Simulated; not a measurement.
# GeC (singlet): the correlation ladder at distance Ge1–C2 = 3.470 Å, cc-pVTZ

The task here is to estimate one member of a computed series from the others.

The runs use an electronic-structure code, Gaussian basis; cc-pVTZ, core rule «outside noble gas», up to 15 orbitals frozen.

To be run: UHF; CCSD(T) on RHF; CCSD(T) on UHF; BCCD(T) on RHF; CISD; CCSDT(Q) on RHF; CCSDT(Q) on UHF; CASSCF and NEVPT2, 2 electrons in 2 orbitals; CASSCF and NEVPT2, 8 electrons in 8 orbitals.

33 further runs of the same task are left out: 1 for a mislabelled method, 2 for a known fault of the program, 21 that didn't finish, 9 set aside as unsound or not needed.

## The geometry

The geometry derives from a PBE0/def2-TZVP stationary point (not a proven minimum). One bond is set to the value named and the two fragments are kept rigid. No spin-orbit coupling is included. The filled d shell of Ge may be among the frozen orbitals whatever the setting's name suggests; the logs give the count.

2 atoms, charge 0, spin multiplicity 1.

Atoms are counted from 1 here; the program's logs count them from 0.

No contacts short enough for the rule that draws bonds.

The first run:

Input file in.yaml:

```yaml
crystal:
  periodic: [false, false, false]
  atoms:
    - {symbol: Ge, position_ang: [0.000000, 0.000000, 0.000000]}
    - {symbol: C, position_ang: [0.000000, 0.000000, 3.470000]}
basis:
  gaussian: {orbitals: cc-pVTZ}
magnetization: {spin_polarized: true, initial_magnetization: 0}
hamiltonian: {xc: hf}
output: {orbitals: {seedname: orbitals}}
```

Started as:

```sh
dft run in.yaml --threads 1 --pin off --events-out ev --progress --plain --max-ram 2393MiB
```

Steps of the session up to this table: UHF; CCSD(T) on RHF; CCSD(T) on UHF; BCCD(T) on RHF; CISD; CCSDT(Q) on RHF; CCSDT(Q) on UHF; CASSCF and NEVPT2, 2 electrons in 2 orbitals; CASSCF and NEVPT2, 8 electrons in 8 orbitals.

One table of the session follows, with a row left open; its other results are not shown here.

| method | from RCCSDT(Q) (kcal/mol) |
| --- | --- |
| UHF | +100.38 |
| RMP2 | +13.21 |
| UMP2 | +25.91 |
| CISD | +72.83 |
| RCCSD | +31.12 |
| UCCSD | +3.72 |
| RCCSD(T) | -6.42 |
| UCCSD(T) | +0.93 |
| BCCD(T) | -8.66 |
| RCCSDT | -4.79 |
| UCCSDT | -0.34 |
| RCCSDT(Q) | 0 |
| UCCSDT(Q) | -0.81 |
| CASSCF pair | +162.49 |
| NEVPT2 pair | +47.38 |
| CASSCF valence | +84.38 |
| NEVPT2 valence | ? |

Estimate the missing values for NEVPT2 valence.

The run gave: from RCCSDT(Q) (kcal/mol): +17.79. In the column «from RCCSDT(Q) (kcal/mol)» it lies between RMP2 (+13.21) and UMP2 (+25.91).

Left out of the table: RHF (another determinant or state than the rows shown).

Limits of these values: The determinant is far from a pure spin state, so its energy mixes those of several spin states (harmless only where they are near-degenerate, as at dissociation). The program flags RCCSD(T), UCCSD(T), BCCD(T), RCCSDT(Q), UCCSDT(Q) as in doubt, so the zero of the table is itself unsure. Warnings: restricted reference is unstable; spin contamination; coupled cluster took another determinant than the lowest; large T1 diagnostic. Restricted and unrestricted rows rest on different reference determinants; where their highest levels disagree by more than a few hundredths of an eV, they describe different states and don't form one ladder. Warnings in the runs' records: large orbital response.

Run times: 9 timed runs behind this (inputs of 2 atoms) took 7 s to 5.2 min of wall time each (median 34 s), on one thread of Arm Neoverse V1. Among them: BCCD(T)/cc-pVTZ, 34 s; CCSD(T)/cc-pVTZ (2 runs), 40 s to 1.8 min each; CCSDT(Q)/cc-pVTZ (2 runs), 80 s to 5.2 min each. This isn't a like-for-like benchmark. The hosts were shared with other jobs. The program was a development build.
